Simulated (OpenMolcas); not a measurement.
# Ag³⁺ with 6 ligands (chloride): CASSCF levels and susceptibility

Aim: the ligand-field states of Ag³⁺ in this surrounding, its lowest levels with spin-orbit coupling and its magnetic susceptibility.

Method: state-averaged CASSCF, spin-orbit coupling by RASSI with atomic mean-field integrals. Code: OpenMolcas 26.06.

1 further run of the same task is left out (set aside as unsound or not needed).

## Step 1: Starting point

| Quantity | Value |
| --- | --- |
| Species | Ag³⁺ (silver, Z = 47, 44 electrons) |
| Basis | ANO-RCC-VTZP [7s6p4d2f1g], 168 functions with the ligands |
| Scalar Hamiltonian | DKH2, point nucleus |
| Inactive shells | 1s 2s 2p 3s 3p 3d 4s 4p of the metal, and all ligand shells |
| Active space | 8 electrons in 5 orbitals (4d) |
| Some configurations of this space | 4d8 |
| Orbitals | optimised for each spin and parity, averaged over all roots |

Outer shells as boxes (Hund's rule):

4d8
```
4d [↑↓][↑↓][↑↓][↑ ][↑ ]
```

Ag³⁺ is taken with 6 ligands (chloride, fluoride on the axis) in tetragonal octahedron coordination (D4h) at 2.64 Å, the axial distance 2.167 Å. A charge of +0.5 e stands 2.6 Å behind each ligand. Ligand basis ANO-RCC-VDZP. The distances are assumed, not relaxed.

```xyz
7

Ag    0.0000    0.0000    0.0000
Cl    2.6400    0.0000    0.0000
Cl    0.0000    2.6400    0.0000
Cl   -2.6400    0.0000    0.0000
Cl    0.0000   -2.6400    0.0000
F     0.0000    0.0000    2.1674
F     0.0000    0.0000   -2.1674
```

Each step is its own input file, run in one work folder so that later steps find the files of earlier ones. Labels, J, g values, rates, χT and fits are worked out afterwards by a script from the matrices that RASSI stores. The input lists half of the charges; inversion (Group=XYZ) makes the rest.

## Step 2: GATEWAY and SEWARD: basis and integrals

File a.inp:

```
&GATEWAY
Coord
7

Ag 0.0 0.0 0.0
Cl 2.640000 0.000000 0.000000
Cl 0.000000 2.640000 0.000000
Cl -2.640000 0.000000 0.000000
Cl 0.000000 -2.640000 0.000000
F 0.000000 0.000000 2.167440
F 0.000000 0.000000 -2.167440
Basis=Ag.ANO-RCC-VTZP,Cl.ANO-RCC-VDZP,F.ANO-RCC-VDZP
Group=XYZ
NoMove
AngMom=0.0 0.0 0.0
AMFI
RICD
XField
3 Angstrom 0
5.240000 0.000000 0.000000 0.500000
0.000000 5.240000 0.000000 0.500000
0.000000 0.000000 4.767440 0.500000
&SEWARD
```

Started as:

```bash
$ OMP_NUM_THREADS=1 MOLCAS_MEM=2457 MOLCAS_PROJECT=a pymolcas a.inp > a.log
```

What it wrote:

```text
Basis set label: AG.ANO-RCC...7S6P4D2F1G.

      Electronic valence basis set:
      ------------------
      Associated Effective Charge  47.000000 au
      Associated Actual Charge     47.000000 au
      Nuclear Model: Point charge

      Shell  nPrim  nBasis  Cartesian Spherical Contaminant
         s      21       7        X
         p      18       6        X
         d      13       4                 X
         f       6       2                 X
         g       4       1                 X
                  Relativistic Douglas-Kroll-Hess integrals:
                    - DKH order of Hamiltonian: 2
                    - DKH order of Properties : 0
                  Atomic mean-field integrals
```

## Step 3: CASSCF: triplets of even parity, 10 roots

File a.inp:

```
&RASSCF
FileOrb=start.orb
Symmetry=1
Spin=3
nActEl=8 0 0
Inactive=32 32
Ras2=5 0
CIRoot=10 10 1
SDav=10
CIMx=300
Iter=150 100
PrWF=0.3
OrbListing=Nothing
MaxOrb=0
LevShft=1.0
>>> COPY $Project.JobIph JOB001
```

Started as:

```bash
$ OMP_NUM_THREADS=1 MOLCAS_MEM=2457 MOLCAS_PROJECT=a pymolcas a.inp > a.log
```

start.orb holds start orbitals that the driver prepared beforehand, or those of the step before.

What it wrote (excerpt; [...] marks lines left out):

```text
[...]
      Number of active orbitals                  5
[...]
      Spin quantum number                      1.0
[...]
      Active orbitals                            5   0
[...]
      Number of CSFs                            10
      Number of root(s) required                10
[...]
      Convergence after 31 iterations
[...]
      Natural orbitals and occupation numbers for root  1
      sym 1:   2.000000   2.000000   1.000000   2.000000   1.000000
      Natural orbitals and occupation numbers for root  2
      sym 1:   1.998119   1.001881   2.000000   1.998119   1.001881
      Natural orbitals and occupation numbers for root  3
      sym 1:   1.998119   1.998119   1.001881   1.001881   2.000000
::    RASSCF root number  1 Total energy:  -7355.50836269
::    RASSCF root number  2 Total energy:  -7355.45855019
::    RASSCF root number  3 Total energy:  -7355.45855019
[...]
::    RASSCF root number  7 Total energy:  -7355.41882265
::    RASSCF root number  8 Total energy:  -7355.37504156
::    RASSCF root number  9 Total energy:  -7355.37224317
::    RASSCF root number 10 Total energy:  -7355.37224317
```

## Step 4: Reference wave functions, singlets of even parity, 15 roots

File a.inp:

```
&RASSCF
FileOrb=start.orb
Symmetry=1
Spin=1
nActEl=8 0 0
Inactive=32 32
Ras2=5 0
CIRoot=15 15 1
SDav=15
CIMx=300
Iter=150 100
PrWF=0.3
OrbListing=Nothing
MaxOrb=0
LevShft=1.0
>>> COPY $Project.JobIph JOB002
```

What it wrote (excerpt; [...] marks lines left out):

```text
[...]
      Number of active orbitals                  5
[...]
      Spin quantum number                      0.0
[...]
      Active orbitals                            5   0
[...]
      Number of CSFs                            15
      Number of root(s) required                15
[...]
      Convergence after 25 iterations
[...]
      Natural orbitals and occupation numbers for root  1
      sym 1:   1.999872   1.999872   1.460234   1.993567   0.546455
      Natural orbitals and occupation numbers for root  2
      sym 1:   2.000000   1.998943   1.001057   1.998943   1.001057
      Natural orbitals and occupation numbers for root  3
      sym 1:   1.981172   1.972164   0.583045   1.972164   1.491456
::    RASSCF root number  1 Total energy:  -7355.47392113
::    RASSCF root number  2 Total energy:  -7355.47133103
::    RASSCF root number  3 Total energy:  -7355.43135562
[...]
::    RASSCF root number 12 Total energy:  -7355.34459385
::    RASSCF root number 13 Total energy:  -7355.33913444
::    RASSCF root number 14 Total energy:  -7355.33752416
::    RASSCF root number 15 Total energy:  -7355.29365308
```

## Step 5: RASSI: spin-orbit coupling between the states

File a.inp:

```
&RASSI
NrOfJobIphs=2 10 15
1 2 3 4 5 6 7 8 9 10
1 2 3 4 5 6 7 8 9 10 11 12 13 14 15
IphNames
JOB001
JOB002
EJob
SpinOrbit
DIPRint=1.0
SOCoupling=1000.0
Subsets=2
Property=9
'ANGMOM' 1 'ANGMOM' 2 'ANGMOM' 3 'MLTPL  1' 1 'MLTPL  1' 2 'MLTPL  1' 3
'AMFI' 1 'AMFI' 2 'AMFI' 3
SOProperty=3
'ANGMOM' 1 'ANGMOM' 2 'ANGMOM' 3
```

Started as:

```bash
$ OMP_NUM_THREADS=1 MOLCAS_MEM=2457 MOLCAS_PROJECT=a pymolcas a.inp > a.log
```

What it wrote (excerpt; [...] marks lines left out):

```text
SPIN-FREE ENERGIES:
  (Shifted by EMIN (a.u.) =      -7355.5083626927)
 SF State       Relative EMIN(au)   Rel lowest level(eV)    D:o, cm**(-1)
     1             0.0000000000        0.0000000000              0.0000
    11             0.0344415658        0.9372027511           7559.0500
    12             0.0370316668        1.0076829892           8127.5114
     2             0.0498125058        1.3554673359          10932.5814
     3             0.0498125058        1.3554673359          10932.5814
     4             0.0503785776        1.3708709342          11056.8198
     6             0.0754314036        2.0525930587          16555.2795
     5             0.0754314036        2.0525930587          16555.2795
    13             0.0770070745        2.0954692478          16901.0993
    14             0.0862389563        2.3466815506          18927.2632
[...]
Eigenvalues of complex Hamiltonian:
   -----------------------------------
  (Shifted by EMIN (a.u.) =      -7355.5083626927)
 SO State       Relative EMIN(au)   Rel lowest level(eV)    D:o, cm**(-1)
     1            -0.0016882977        0.0000000000              0.0000
     2            -0.0015659659        0.0033288185             26.8487
     3            -0.0015659659        0.0033288185             26.8487
     4             0.0305421581        0.8770353831           7073.7674
     5             0.0333413466        0.9532051806           7688.1183
     6             0.0462015274        1.3031485288          10510.6017
     7             0.0462418023        1.3042444652          10519.4410
     8             0.0462418023        1.3042444641          10519.4410
     9             0.0480878370        1.3544776273          10924.5988
    10             0.0493204721        1.3880193373          11195.1310
    11             0.0501932425        1.4117686301          11386.6819
[...]
```

These steps took 52 s in all on 1 thread of Arm Neoverse V2, shared host.

States without spin-orbit coupling:

```csv
state,degeneracy,E (cm-1)
triplet,1,0
singlet,1,7559
singlet,1,8128
3E,2,10933
triplet,1,11057
3E,2,16555
singlet,1,16901
1E,2,18927
singlet,1,19368
triplet,1,19652
singlet,2,24435
singlet,1,25919
triplet,1,29261
triplet,2,29875
singlet,1,33070
singlet,2,35943
singlet,1,37141
singlet,1,37495
1A1,1,47123
```

With spin-orbit coupling:

```tsv
E (cm-1)	Degeneracy	Label	2S+1	g
0.0	1		3	
26.8	2		3	0.00 0.00 4.34
7074	1		1	
7688	1		1	
10511	1		3	
10519	2		3	0.00 0.00 1.65
10925	1		3	
11195	1		3	
11387	1		3	
11887	2		3	0.00 0.00 2.10
12189	1		3	
15385	1		3	
16640	1		3	
16936	2	E	3	0.00 0.00 0.49
17375	1	B2	3	
17904	1	B1	3	
18093	1	A1	3	
19275	2		1	0.00 0.00 0.45
19558	1		1	
20028	2	E	3	0.00 0.00 3.78
20599	1		3	
24836	2		1	0.00 0.00 0.22
26313	1		1	
29433	1		3
```

Principal g values are given for doublets only; a zero marks a field direction without first-order Zeeman splitting.

Powder χT (cm³ K/mol): 0.13 at 2 K, 0.33 at 5 K, 0.64 at 10 K, 1.01 at 20 K, 1.21 at 50 K, 1.24 at 100 K, 1.25 at 150 K, 1.25 at 200 K, 1.26 at 250 K, 1.26 at 300 K.

The orbitals of the open shell are 54 to 87 % metal; the Mulliken charge of the metal is +1.42 e.

## Step 6: What came out

| quantity | value |
| --- | --- |
| method | CASSCF |
| spin-free ground state | triplet, 1-fold in its orbital part |
| first state of the same spin within the active space | 3E at 10900 cm⁻¹ |
| lowest level | 1-fold |
| next level | 26.8 cm⁻¹ |
| χT at 300 K | 1.26 cm³ K/mol |
| effective moment at 300 K | 3.17 μB |

In words: The spin-free ground state (triplet) is 1-fold and keeps the highest spin of the shell. χT at 300 K is 1.26, against 1.00 cm³ K/mol for the spin alone, so orbital moment adds to it. The bonds are covalent and no ligand orbital is active, so the numbers are rough.
